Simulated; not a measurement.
# SiGeTe2S2: from a guess to a relaxed structure, part 2 of 3

The task: take a trial cell of SiGeTe2S2 to zero force and stress.

DFT PBE, scalar-relativistic, plane waves, PAW.

## (3) A loose first relaxation

Input file input.yaml:

```yaml
crystal:
  lattice:
    - [4.25207469, 0.0, 0.0]
    - [0.0, 4.25207469, 0.0]
    - [0.0, 0.0, 8.99663972]
  atoms:
    - { symbol: Si, position: [0.5, 0.5, 0.0] }
    - { symbol: Ge, position: [0.5, 0.5, 0.5] }
    - { symbol: Te, position: [0.0, 0.5, 0.0] }
    - { symbol: Te, position: [0.5, 0.0, 0.0] }
    - { symbol: S, position: [0.0, 0.0, 0.247564] }
    - { symbol: S, position: [0.0, 0.0, 0.752436] }
basis:
  ecutwfc: 420
kpoints:
  mp_grid: { grid: [4, 4, 2] }
hamiltonian:
  xc: pbe
scf:
  occupations: { method: gaussian, width: 0.1 }
  lower_state_search: "off"
output:
  forces: true
  stress: true
  eigenvalues: true
relax:
  adjacent_minimum: "off"
  f_tol: 0.04
  max_steps: 70
  cell: { stress_tol: 0.4 }
```

Launch:

```
$ dft run input.yaml --threads 1 --pin off --max-ram 2560MiB --backend cpu --events-out ev --progress --plain --runs-dir out
```

Output:

```text
Warning: RAYON_NUM_THREADS=1 ignored (pool sized by the plan → 1); use --threads N
Engine: dft, aarch64-unknown-linux-gnu
Pseudopotentials: kind: paw
Pseudopotential: Si, paw, valence charge 4, recommended cutoff 420 eV (normal), Si.paw
Pseudopotential: Ge, paw, valence charge 14, recommended cutoff 420 eV (normal), Ge.paw
Pseudopotential: Te, paw, valence charge 16, recommended cutoff 420 eV (normal), Te.paw
Pseudopotential: S, paw, valence charge 6, recommended cutoff 420 eV (normal), S.paw
Functional definition: PBE
  parameter kappa = 0.804
  parameter beta = 0.06672455060314922
  exchange = pbe_x(kappa = kappa, mu = beta*pi^2/3)
  correlation = pbe_c(beta = beta)
Crystal: 6 atoms, lattice volume = 162.660 Å³
Basis set: ecut = 420 eV, 3135 PW (Γ), exchange–correlation on 60×60×128 points (8 copies of the dense FFT grid, shifted against one another)
Bands: 38, of which v1, the nominal top of the filled ones, is band 31 counted from 1 (30 counted from 0)
Symmetry: 16 space group operations
Space group: P4/mmm (ITA 123), of the structure as read, at distance tolerance 5.5e-5 Å
k-points: 12 of 32
Non-local potential: Si, projectors of the file, l = 0: 2, l = 1: 2, l = 2: 2
Non-local potential: Ge, projectors of the file, l = 0: 2, l = 1: 2, l = 2: 3, l = 3: 1
Non-local potential: Te, projectors of the file, l = 0: 2, l = 1: 2, l = 2: 2, l = 3: 2
Non-local potential: S, projectors of the file, l = 0: 2, l = 1: 2, l = 2: 2
PAW form: soft (Blöchl's): semilocal exchange-correlation on the pseudo side does not see the compensation charge
PAW one-centre angular grid: Si, 110 points (default); XC on 64 Gauss nodes
PAW one-centre angular grid: Ge, 590 points (default); XC on 64 Gauss nodes
PAW one-centre angular grid: Te, 590 points (default); XC on 64 Gauss nodes
PAW one-centre angular grid: S, 110 points (default); XC on 64 Gauss nodes
Initial density: superposition of atomic densities (neutral atoms: chi_scale 0, normalization atom), corrected by the library's trained network
Initial wavefunctions: pseudopotential atomic-orbital guess
Functional: x = pbe(κ = 0.804, μ = 0.2195149727645171), c = pbe(β = 0.06672455060314922)
SCF iter   1: F=—  HF=-20681.905716 eV  |F-HF|=—  |Δ(HF+E_count)|=         —  Δρ=9.70e-3  dr2=4.93e-1  ethr=1.77e-3  ⟨swp⟩=10.8  Hψ=2387  notcnv=0
preconditioner: auto → LDOS  [insulator: Δε(μ)=0.145 eV  Ē_g=7.894 eV  σ=0.100 eV  W_gap=0.65  n_scr=38 (ndim 8)  ℏωp=16.4 eV  f_vac=0.012  D(μ)=3.12/eV (n_scr^D=16)  ε∞_Penn≈5.3  β→1.0]
SCF iter   2: F=—  HF=-20681.852625 eV  |F-HF|=—  |Δ(HF+E_count)|=   5.31e-2  Δρ=6.67e-3  dr2=2.96e-1  ethr=7.95e-4  ⟨swp⟩=2.9  Hψ=815  notcnv=0  defer=17
SCF iter   3: F=—  HF=-20681.819909 eV  |F-HF|=—  |Δ(HF+E_count)|=   3.27e-2  Δρ=1.07e-3  dr2=4.74e-3  ethr=4.78e-4  ⟨swp⟩=1.9  Hψ=503  notcnv=0  defer=17
SCF iter   4: F=—  HF=-20681.819943 eV  |F-HF|=—  |Δ(HF+E_count)|=   3.37e-5  Δρ=4.13e-4  dr2=1.08e-3  ethr=7.65e-6  ⟨swp⟩=2.1  Hψ=709  notcnv=0  defer=16
SCF iter   5: F=—  HF=-20681.819782 eV  |F-HF|=—  |Δ(HF+E_count)|=   1.61e-4  Δρ=1.29e-4  dr2=1.12e-4  ethr=1.75e-6  ⟨swp⟩=2.0  Hψ=597  notcnv=0  defer=16
SCF iter   6: F=—  HF=-20681.819780 eV  |F-HF|=—  |Δ(HF+E_count)|=   1.62e-6  Δρ=4.28e-5  dr2=1.84e-5  ethr=1.81e-7  ⟨swp⟩=1.3  Hψ=466  notcnv=0  defer=16
SCF iter   7: F=—  HF=-20681.820098 eV  |F-HF|=—  |Δ(HF+E_count)|=   3.17e-4  Δρ=8.63e-6  dr2=2.27e-7  ethr=2.97e-8  ⟨swp⟩=2.0  Hψ=529  notcnv=0  defer=16
SCF iter   8: F=-20681.820098 eV  HF=-20681.820098 eV  |F-HF|=1.66e-8  |Δ(HF+E_count)|=   2.65e-8  Δρ=2.52e-6  dr2=2.60e-8  ethr=1.61e-10  ⟨swp⟩=11.9  Hψ=2094  notcnv=0
SCF 1 converged in 8 iterations: F = -20681.820098 eV  dr2 = 2.60e-8
relax step   1: F+E_penalty+E_count = -20681.82009772 eV  Δ(F+E_penalty+E_count) = +0.000e0 eV  max|allowed force component| = 7.852e-1 eV/Å  Δτ_max = 0.0000 Å  P = +22.073 GPa  Ω = 162.660 Å³  (8 SCF iters, dr2 threshold 1.00e-7 eV, accepted)
Crystal: 6 atoms, lattice volume = 176.268 Å³
Basis set: ecut = 420 eV, 3453 PW (Γ), exchange–correlation on 60×60×128 points (8 copies of the dense FFT grid, shifted against one another)
Initial density: handed on by an earlier stage of this run
Initial wavefunctions: those handed on with the density
iter 1 solved again at ethr=4.84e-4 eV; its pass at ethr=3.10e-3 eV (dr2=3.00e-1 eV) is discarded
SCF iter   1: F=—  HF=-20684.750423 eV  |F-HF|=—  |Δ(HF+E_count)|=         —  Δρ=8.01e-3  dr2=3.01e-1  ethr=4.84e-4  ⟨swp⟩=1.0  Hψ=2732  notcnv=0
preconditioner: auto → LDOS  [metal: Δε(μ)=0.031 eV  Ē_g=7.395 eV  σ=0.100 eV  W_gap=0.17  n_scr=38 (ndim 8)  ℏωp=15.8 eV  f_vac=0.013  D(μ)=3.97/eV (n_scr^D=28)  β→1.0]
SCF iter   2: F=—  HF=-20684.709641 eV  |F-HF|=—  |Δ(HF+E_count)|=   4.08e-2  Δρ=5.86e-3  dr2=1.87e-1  ethr=4.84e-4  ⟨swp⟩=3.1  Hψ=811  notcnv=0
preconditioner: auto → Kerker (q_TF=auto, 2.292 Å⁻¹)  [metal: Δε(μ)=0.052 eV  Ē_g=7.365 eV  σ=0.100 eV  W_gap=0.28  n_scr=38 (ndim 8)  ℏωp=15.8 eV  f_vac=0.009  D(μ)=5.28/eV (n_scr^D=38)  β→0.5]
SCF iter   3: F=—  HF=-20684.672479 eV  |F-HF|=—  |Δ(HF+E_count)|=   3.72e-2  Δρ=1.42e-3  dr2=4.05e-3  ethr=3.01e-4  ⟨swp⟩=2.6  Hψ=768  notcnv=0  defer=13
SCF iter   4: F=—  HF=-20684.671798 eV  |F-HF|=—  |Δ(HF+E_count)|=   6.81e-4  Δρ=3.05e-4  dr2=4.34e-4  ethr=6.53e-6  ⟨swp⟩=2.0  Hψ=627  notcnv=0  defer=13
SCF iter   5: F=—  HF=-20684.672085 eV  |F-HF|=—  |Δ(HF+E_count)|=   2.87e-4  Δρ=1.06e-4  dr2=4.15e-5  ethr=7.00e-7  ⟨swp⟩=2.0  Hψ=590  notcnv=0  defer=13
SCF iter   6: F=—  HF=-20684.672102 eV  |F-HF|=—  |Δ(HF+E_count)|=   1.75e-5  Δρ=6.54e-5  dr2=7.64e-6  ethr=6.70e-8  ⟨swp⟩=2.0  Hψ=687  notcnv=0  defer=13
SCF iter   7: F=—  HF=-20684.672100 eV  |F-HF|=—  |Δ(HF+E_count)|=   2.84e-6  Δρ=1.98e-5  dr2=9.06e-7  ethr=1.23e-8  ⟨swp⟩=2.0  Hψ=685  notcnv=0  defer=13
SCF iter   8: F=-20684.672101 eV  HF=-20684.672101 eV  |F-HF|=3.84e-8  |Δ(HF+E_count)|=   9.75e-7  Δρ=5.27e-6  dr2=7.06e-8  ethr=9.68e-10  ⟨swp⟩=10.6  Hψ=1926  notcnv=0
SCF 2 converged in 8 iterations: F = -20684.672101 eV  dr2 = 7.06e-8
relax step   2: F+E_penalty+E_count = -20684.67210061 eV  Δ(F+E_penalty+E_count) = -2.852e0 eV  max|allowed force component| = 4.938e-1 eV/Å  Δτ_max = 0.0333 Å  P = +10.893 GPa  Ω = 176.268 Å³  energy of the carried Pulay correction = -1.855e-3 eV  (8 SCF iters, dr2 threshold 6.00e-7 eV, accepted)
Crystal: 6 atoms, lattice volume = 183.414 Å³
Basis set: ecut = 420 eV, 3565 PW (Γ), exchange–correlation on 60×60×128 points (8 copies of the dense FFT grid, shifted against one another)
iter 1 solved again at ethr=1.26e-4 eV; its pass at ethr=3.10e-3 eV (dr2=7.84e-2 eV) is discarded
SCF iter   1: F=—  HF=-20686.483596 eV  |F-HF|=—  |Δ(HF+E_count)|=         —  Δρ=5.21e-3  dr2=7.78e-2  ethr=1.26e-4  ⟨swp⟩=1.1  Hψ=2753  notcnv=0
preconditioner: auto → LDOS  [metal: Δε(μ)=0.035 eV  Ē_g=7.064 eV  σ=0.100 eV  W_gap=0.20  n_scr=38 (ndim 8)  ℏωp=15.5 eV  f_vac=0.017  D(μ)=8.33/eV (n_scr^D=66)  β→1.0]
SCF iter   2: F=—  HF=-20686.464498 eV  |F-HF|=—  |Δ(HF+E_count)|=   1.91e-2  Δρ=1.45e-3  dr2=5.26e-3  ethr=1.25e-4  ⟨swp⟩=2.0  Hψ=673  notcnv=0
SCF iter   3: F=—  HF=-20686.465273 eV  |F-HF|=—  |Δ(HF+E_count)|=   7.74e-4  Δρ=5.33e-4  dr2=1.28e-3  ethr=8.48e-6  ⟨swp⟩=2.0  Hψ=705  notcnv=0
SCF iter   4: F=—  HF=-20686.465267 eV  |F-HF|=—  |Δ(HF+E_count)|=   6.09e-6  Δρ=3.13e-4  dr2=2.67e-4  ethr=2.07e-6  ⟨swp⟩=2.0  Hψ=706  notcnv=0
SCF iter   5: F=—  HF=-20686.465261 eV  |F-HF|=—  |Δ(HF+E_count)|=   5.87e-6  Δρ=1.09e-4  dr2=1.00e-4  ethr=4.31e-7  ⟨swp⟩=2.0  Hψ=707  notcnv=0
SCF iter   6: F=—  HF=-20686.465246 eV  |F-HF|=—  |Δ(HF+E_count)|=   1.45e-5  Δρ=3.95e-5  dr2=1.62e-5  ethr=1.61e-7  ⟨swp⟩=2.0  Hψ=522  notcnv=0
SCF iter   7: F=—  HF=-20686.465245 eV  |F-HF|=—  |Δ(HF+E_count)|=   1.29e-6  Δρ=1.27e-5  dr2=7.82e-7  ethr=2.62e-8  ⟨swp⟩=1.8  Hψ=474  notcnv=0
SCF iter   8: F=-20686.465245 eV  HF=-20686.465245 eV  |F-HF|=3.26e-8  |Δ(HF+E_count)|=   4.75e-8  Δρ=4.07e-6  dr2=7.64e-8  ethr=9.68e-10  ⟨swp⟩=5.8  Hψ=1728  notcnv=0
SCF 3 converged in 8 iterations: F = -20686.465245 eV  dr2 = 7.64e-8
relax step   3: F+E_penalty+E_count = -20686.46524486 eV  Δ(F+E_penalty+E_count) = -1.793e0 eV  max|allowed force component| = 2.965e-1 eV/Å  Δτ_max = 0.0720 Å  P = +4.585 GPa  Ω = 183.414 Å³  energy of the carried Pulay correction = -2.771e-3 eV  (8 SCF iters, dr2 threshold 6.00e-7 eV, accepted)
[... from here on, the SCF cycles and remarks between the steps are left out ...]
relax step   4: F+E_penalty+E_count = -20687.35662590 eV  Δ(F+E_penalty+E_count) = -8.914e-1 eV  max|allowed force component| = 1.069e-1 eV/Å  Δτ_max = 0.0517 Å  P = +1.367 GPa  Ω = 184.555 Å³  energy of the carried Pulay correction = -2.913e-3 eV  (7 SCF iters, dr2 threshold 6.00e-7 eV, accepted)
relax step   5: F+E_penalty+E_count = -20687.98508986 eV  Δ(F+E_penalty+E_count) = -6.285e-1 eV  max|allowed force component| = 5.636e-2 eV/Å  Δτ_max = 0.0207 Å  P = -0.163 GPa  Ω = 180.912 Å³  energy of the carried Pulay correction = -2.454e-3 eV  (6 SCF iters, dr2 threshold 6.00e-7 eV, accepted)
relax step   6: F+E_penalty+E_count = -20688.47648403 eV  Δ(F+E_penalty+E_count) = -4.914e-1 eV  max|allowed force component| = 5.555e-2 eV/Å  Δτ_max = 0.0125 Å  P = -0.533 GPa  Ω = 174.495 Å³  energy of the carried Pulay correction = -1.621e-3 eV  (7 SCF iters, dr2 threshold 6.00e-7 eV, accepted)
relax step   7: F+E_penalty+E_count = -20688.93187320 eV  Δ(F+E_penalty+E_count) = -4.554e-1 eV  max|allowed force component| = 1.374e-1 eV/Å  Δτ_max = 0.0117 Å  P = -0.352 GPa  Ω = 166.850 Å³  energy of the carried Pulay correction = -5.873e-4 eV  (8 SCF iters, dr2 threshold 6.00e-7 eV, accepted)
relax step   8: F+E_penalty+E_count = -20689.38469458 eV  Δ(F+E_penalty+E_count) = -4.528e-1 eV  max|allowed force component| = 5.134e-1 eV/Å  Δτ_max = 0.0245 Å  P = +0.034 GPa  Ω = 158.980 Å³  energy of the carried Pulay correction = +5.286e-4 eV  (8 SCF iters, dr2 threshold 6.00e-7 eV, accepted)
relax step   9: F+E_penalty+E_count = -20689.92882296 eV  Δ(F+E_penalty+E_count) = -5.441e-1 eV  max|allowed force component| = 8.417e-1 eV/Å  Δτ_max = 0.0613 Å  P = +0.604 GPa  Ω = 150.805 Å³  energy of the carried Pulay correction = +1.747e-3 eV  (8 SCF iters, dr2 threshold 6.00e-7 eV, accepted)
relax step  10: F+E_penalty+E_count = -20690.57234367 eV  Δ(F+E_penalty+E_count) = -6.435e-1 eV  max|allowed force component| = 1.141e0 eV/Å  Δτ_max = 0.0870 Å  P = +1.783 GPa  Ω = 142.551 Å³  energy of the carried Pulay correction = +3.044e-3 eV  (7 SCF iters, dr2 threshold 6.00e-7 eV, accepted)
relax step  11: F+E_penalty+E_count = -20691.28309726 eV  Δ(F+E_penalty+E_count) = -7.108e-1 eV  max|allowed force component| = 1.819e0 eV/Å  Δτ_max = 0.0947 Å  P = +4.567 GPa  Ω = 134.571 Å³  energy of the carried Pulay correction = +4.366e-3 eV  (8 SCF iters, dr2 threshold 6.00e-7 eV, accepted)
relax step  12: F+E_penalty+E_count = -20690.78102482 eV  Δ(F+E_penalty+E_count) = +5.021e-1 eV  max|allowed force component| = 8.601e0 eV/Å  Δτ_max = 0.1952 Å  P = +9.189 GPa  Ω = 135.249 Å³  energy of the carried Pulay correction = +4.251e-3 eV  (8 SCF iters, dr2 threshold 6.00e-7 eV, rejected (line search))
relax step  13: F+E_penalty+E_count = -20691.50106005 eV  Δ(F+E_penalty+E_count) = -2.180e-1 eV  max|allowed force component| = 8.901e-1 eV/Å  Δτ_max = 0.0565 Å  P = +0.664 GPa  Ω = 141.769 Å³  energy of the carried Pulay correction = +3.170e-3 eV  (11 SCF iters, accepted)
relax step  14: F+E_penalty+E_count = -20691.51972342 eV  Δ(F+E_penalty+E_count) = -1.866e-2 eV  max|allowed force component| = 5.000e-1 eV/Å  Δτ_max = 0.0193 Å  P = -0.422 GPa  Ω = 142.419 Å³  energy of the carried Pulay correction = +3.065e-3 eV  (6 SCF iters, dr2 threshold 6.00e-7 eV, accepted)
relax step  15: F+E_penalty+E_count = -20691.54535717 eV  Δ(F+E_penalty+E_count) = -2.563e-2 eV  max|allowed force component| = 2.935e-2 eV/Å  Δτ_max = 0.0404 Å  P = -0.186 GPa  Ω = 143.408 Å³  energy of the carried Pulay correction = +2.906e-3 eV  (6 SCF iters, dr2 threshold 6.00e-7 eV, accepted)
relax step  16: F+E_penalty+E_count = -20691.94622949 eV  Δ(F+E_penalty+E_count) = -4.009e-1 eV  max|allowed force component| = 2.066e-2 eV/Å  Δτ_max = 0.0000 Å  P = +3.382 GPa  Ω = 143.408 Å³  stress off target by 5.22e0 GPa  SCF on the basis re-selected at this cell (its energy is not comparable with the rows above)  (9 SCF iters)
relax step  17: F+E_penalty+E_count = -20692.11306517 eV  Δ(F+E_penalty+E_count) = -1.668e-1 eV  max|allowed force component| = 1.332e-2 eV/Å  Δτ_max = 0.0063 Å  P = +1.099 GPa  Ω = 150.374 Å³  energy of the carried Pulay correction = -9.366e-4 eV  (7 SCF iters, dr2 threshold 6.00e-7 eV, accepted)
relax step  18: F+E_penalty+E_count = -20692.14323540 eV  Δ(F+E_penalty+E_count) = -3.017e-2 eV  max|allowed force component| = 6.563e-2 eV/Å  Δτ_max = 0.0059 Å  P = +0.282 GPa  Ω = 154.028 Å³  energy of the carried Pulay correction = -1.415e-3 eV  (6 SCF iters, dr2 threshold 6.00e-7 eV, accepted)
relax step  19: F+E_penalty+E_count = -20692.14440994 eV  Δ(F+E_penalty+E_count) = -1.175e-3 eV  max|allowed force component| = 2.659e-2 eV/Å  Δτ_max = 0.0036 Å  P = -0.005 GPa  Ω = 155.083 Å³  energy of the carried Pulay correction = -1.549e-3 eV  (6 SCF iters, dr2 threshold 2.69e-7 eV, accepted)
Basis set: ecut = 420 eV, 3053 PW (Γ), exchange–correlation on 80×80×72 points (8 copies of the dense FFT grid, shifted against one another)
iter 1 solved again at ethr=2.94e-7 eV; its pass at ethr=3.10e-3 eV (dr2=1.82e-4 eV) is discarded
SCF iter   1: F=—  HF=-20692.121186 eV  |F-HF|=—  |Δ(HF+E_count)|=         —  Δρ=8.67e-4  dr2=5.54e-5  ethr=2.94e-7  ⟨swp⟩=3.3  Hψ=3143  notcnv=0
preconditioner: auto → Kerker (q_TF=auto, 2.342 Å⁻¹)  [metal: Δε(μ)=0.040 eV  Ē_g=8.073 eV  σ=0.100 eV  W_gap=0.22  n_scr=30 (ndim 8)  ℏωp=16.9 eV  f_vac=0.006  D(μ)=5.46/eV (n_scr^D=38)]
SCF iter   2: F=—  HF=-20692.140013 eV  |F-HF|=—  |Δ(HF+E_count)|=   1.88e-2  Δρ=4.38e-4  dr2=7.34e-6  ethr=8.93e-8  ⟨swp⟩=2.3  Hψ=656  notcnv=0
SCF iter   3: F=—  HF=-20692.145783 eV  |F-HF|=—  |Δ(HF+E_count)|=   5.77e-3  Δρ=1.30e-4  dr2=1.87e-6  ethr=1.18e-8  ⟨swp⟩=2.3  Hψ=660  notcnv=0
SCF iter   4: F=—  HF=-20692.146278 eV  |F-HF|=—  |Δ(HF+E_count)|=   4.95e-4  Δρ=3.60e-5  dr2=8.06e-7  ethr=3.02e-9  ⟨swp⟩=2.0  Hψ=613  notcnv=0
SCF iter   5: F=—  HF=-20692.146314 eV  |F-HF|=—  |Δ(HF+E_count)|=   3.59e-5  Δρ=8.74e-6  dr2=2.47e-7  ethr=1.30e-9  ⟨swp⟩=2.0  Hψ=696  notcnv=0
SCF iter   6: F=—  HF=-20692.146315 eV  |F-HF|=—  |Δ(HF+E_count)|=   8.24e-7  Δρ=3.68e-6  dr2=7.17e-8  ethr=3.99e-10  ⟨swp⟩=2.1  Hψ=686  notcnv=0
SCF iter   7: F=-20692.146315 eV  HF=-20692.146315 eV  |F-HF|=1.93e-10  |Δ(HF+E_count)|=   2.43e-8  Δρ=9.00e-7  dr2=3.64e-9  ethr=6.19e-12  ⟨swp⟩=4.5  Hψ=1866  notcnv=0
SCF 20 converged in 7 iterations: F = -20692.146315 eV  dr2 = 3.64e-9
relax step  20: F+E_penalty+E_count = -20692.14631465 eV  Δ(F+E_penalty+E_count) = -1.905e-3 eV  max|allowed force component| = 2.714e-2 eV/Å  Δτ_max = 0.0000 Å  P = +0.004 GPa  Ω = 155.083 Å³  stress off target by 6.85e-2 GPa  SCF on the basis re-selected at this cell (its energy is not comparable with the rows above)  (7 SCF iters)
basis re-selected at this cell: Δ(F+E_penalty+E_count) = -1.905e-3 eV, ΔP = +0.009 GPa vs the last step (what re-selecting the basis moved, of the pressure what is left beyond the Pulay correction that the steps carried, after the strain that the cell walked since its last selection, with what the two solves' SCF thresholds leave and, on support functions, any second-order correction that the steps lacked; it is no measure of the basis error at this ecutwfc). The dense FFT grid was sized anew with the basis: this SCF ran on 40×40×36 points, the steps before it on 36×36×36, so part of this shift can come from that change (see relax.cell in the input reference). This SCF's stress stands 6.85e-2 GPa from its target on what of the cell is left free (relax.cell.stress_tol is 4.00e-1 GPa) and its largest allowed force component is 2.71e-2 eV/Å (relax.f_tol is 4.00e-2 eV/Å): within both
SCF converged after 7 iterations
Free energy (F): -20692.146315 eV
Harris-Foulkes:  -20692.146315 eV  (|F-HF|=1.93e-10)
Internal energy: -20692.119000 eV  (E = F + TS)
E sigma→0 (E₀):  -20692.132657 eV
Entropy (-TS):   -0.027315 eV (-4.552 meV/atom)
Fermi energy:    7.250855 eV
--- Per-component energies (eV) ---
  E_band       = -722.928592
  E_kinetic    = 719.286846
  E_local      = -5558.713969  (includes V_loc(G=0)·N_el)
  E_nonlocal   = -122.410984
  E_hartree    = 2902.663490
  E_xc         = -569.725328
  E_vxc        = -489.142115  (∫ρ·V_xc dr)
  E_paw        = -13053.035903  (= ΣΔE_a)
  E_vpaw       = -1077.277770  (= ΣTr[D̂ρ^β])
  E_aug_tail   = -0.000034  (compensation charges beyond the density's cutoff)
  E_ewald      = -5010.183119
  E_smearing   = -0.027315  (= −TS)
  E_closure    = 0.000000  (closes the sum)
  Σ components = -20692.146315   (vs F -20692.146315, Δ=0.00e0)
--- Forces (eV/Å), atoms counted from 1 ---
  atom   1  Si     0.00000000    -0.00000000     0.00000000
  atom   2  Ge     0.00000000     0.00000000     0.00000000
  atom   3  Te     0.00000000     0.00000000     0.00000000
  atom   4  Te    -0.00000000    -0.00000000    -0.00000000
  atom   5  S     -0.00000000    -0.00000000     0.02713949
  atom   6  S      0.00000000     0.00000000    -0.02713949
  max |Σ_I F_I| component: 9.86e-31 eV/Å
--- Stress (GPa, compression-positive) ---
        0.040233      -0.000000      -0.000000
       -0.000000       0.040233       0.000000
       -0.000000       0.000000      -0.068530
  P = ⅓ Tr σ = 0.0040 GPa (0.040 kbar)
--- Band table (eV; the first three rows and the last of 12) ---
  k-point 0: bands = ["-29.6279", "-29.6249", "-29.6062", "-29.6062", "-29.5921", "-29.5856", "-29.5375", "-29.5354", "-29.5335", "-29.5335", "-17.8350", "-17.8345", "-17.7744", "-17.7624", "-17.7624", "-8.8727", "-4.9432", "-3.1177", "-2.8728", "-1.4214", "1.4037", "1.4437", "1.4437", "2.9421", "3.3385", "3.3385", "3.6463", "6.4350", "6.6503", "6.6503", "7.2413", "7.2413", "7.2893", "8.8691", "8.8691", "10.4559", "11.9014", "12.2584"]
  k-point 1: bands = ["-29.6279", "-29.6249", "-29.6062", "-29.6062", "-29.5921", "-29.5856", "-29.5374", "-29.5353", "-29.5335", "-29.5335", "-17.8350", "-17.8344", "-17.7718", "-17.7626", "-17.7626", "-8.6060", "-5.4675", "-3.0489", "-3.0405", "-1.5933", "0.8759", "2.2541", "2.2541", "3.0305", "3.0305", "3.1141", "4.6541", "4.6541", "5.5261", "6.1747", "7.1509", "7.1509", "9.3533", "9.7634", "9.7634", "10.4037", "10.4126", "11.1286"]
  k-point 2: bands = ["-29.6275", "-29.6254", "-29.6062", "-29.6062", "-29.5912", "-29.5865", "-29.5372", "-29.5357", "-29.5335", "-29.5335", "-17.8350", "-17.8344", "-17.7744", "-17.7624", "-17.7624", "-8.8539", "-4.8041", "-3.3994", "-2.8540", "-1.6654", "1.0688", "1.6485", "2.3935", "2.6697", "2.9581", "3.0072", "5.0106", "5.7100", "6.5849", "6.6732", "7.0725", "7.2166", "8.0668", "8.1872", "8.7796", "11.2698", "11.5600", "12.1219"]
  k-point 11: bands = ["-29.6263", "-29.6263", "-29.6068", "-29.6057", "-29.5889", "-29.5889", "-29.5363", "-29.5363", "-29.5341", "-29.5330", "-17.8350", "-17.8343", "-17.7718", "-17.7627", "-17.7627", "-8.5882", "-4.1985", "-3.7456", "-3.7456", "-1.9786", "-1.4633", "2.2596", "2.2596", "3.3324", "5.5079", "5.8759", "5.8759", "6.1361", "6.4608", "6.4608", "7.0423", "7.2010", "7.9456", "7.9456", "9.2398", "9.2398", "10.0204", "10.5442"]
--- Relaxed structure (18 steps of the walk, 17 accepted, 2 SCFs on fresh bases) ---
  F+E_penalty+E_count = -20692.14631465 eV   max|allowed force component| = 2.714e-2 eV/Å   (the final SCF, on the basis selected at the relaxed cell)
  cell:  # Å, volume = 155.0827 Å³
    - [5.620768759154851, 3.047268454080204e-33, 2.850362563463709e-33]
    - [5.4475783748326116e-33, 5.62076875915485, -1.0313831690733e-34]
    - [-1.5869741189732119e-34, -5.951522146832489e-35, 4.90876118701175]
  atoms:
    - { symbol: Si, position: [0.5, 0.5, -1.606825372181668e-20] }
    - { symbol: Ge, position: [0.5, 0.5, 0.5] }
    - { symbol: Te, position: [-1.958994189484587e-34, 0.5, -1.606825372181672e-20] }
    - { symbol: Te, position: [0.5, 1.0593859986732903e-33, -1.6068253721816622e-20] }
    - { symbol: S, position: [4.289381126759079e-34, -4.416375233817027e-34, 0.3066178178426596] }
    - { symbol: S, position: [1.2421062698466717e-33, -3.8502016348099865e-34, 0.6933821821573405] }
```

It took 2 min on 1 thread of Arm Neoverse V1, shared host; peak memory 0.44 GiB.

The steps of the relaxation:

```csv
step,E - E(step 1) (eV/cell),largest force component (eV/Å),pressure (GPa),volume (Å³)
1,0.0000,0.7852,22.07,162.66
2,-2.8520,0.4938,10.89,176.27
3,-4.6451,0.2965,4.59,183.41
4,-5.5365,0.1069,1.37,184.56
5,-6.1650,0.0564,-0.16,180.91
6,-6.6564,0.0556,-0.53,174.50
7,-7.1118,0.1374,-0.35,166.85
8,-7.5646,0.5134,0.03,158.98
9,-8.1087,0.8417,0.60,150.81
10,-8.7522,1.1413,1.78,142.55
11,-9.4630,1.8193,4.57,134.57
12,-8.9609,8.6013,9.19,135.25
13,-9.6810,0.8901,0.66,141.77
14,-9.6996,0.5000,-0.42,142.42
15,-9.7253,0.0293,-0.19,143.41
16,-10.1261,0.0207,3.38,143.41
17,-10.2930,0.0133,1.10,150.37
18,-10.3231,0.0656,0.28,154.03
19,-10.3243,0.0266,0.00,155.08
20,-10.3262,0.0271,0.00,155.08
```

Step 1 is the start. Steps 16, 20 each repeat the geometry before them on a plane-wave basis chosen anew, so the energy can jump there without any move. Step 12 was tried and not accepted.

|  | before | after | change |
| --- | --- | --- | --- |
| a (Å) | 4.252 | 5.621 | +32.2 % |
| b (Å) | 4.252 | 5.621 | +32.2 % |
| c (Å) | 8.997 | 4.909 | -45.4 % |
| volume (Å³/atom) | 27.11 | 25.85 | -4.7 % |
| shortest distance (Å) | 2.126 | 1.899 | -10.7 % |
| space group (0.01 Å) | P4/mmm | P4/mmm | same |

Forces and stress were held to the start's 16 operations: a distortion of lower symmetry was not tested.

[end of part 2 of 3]
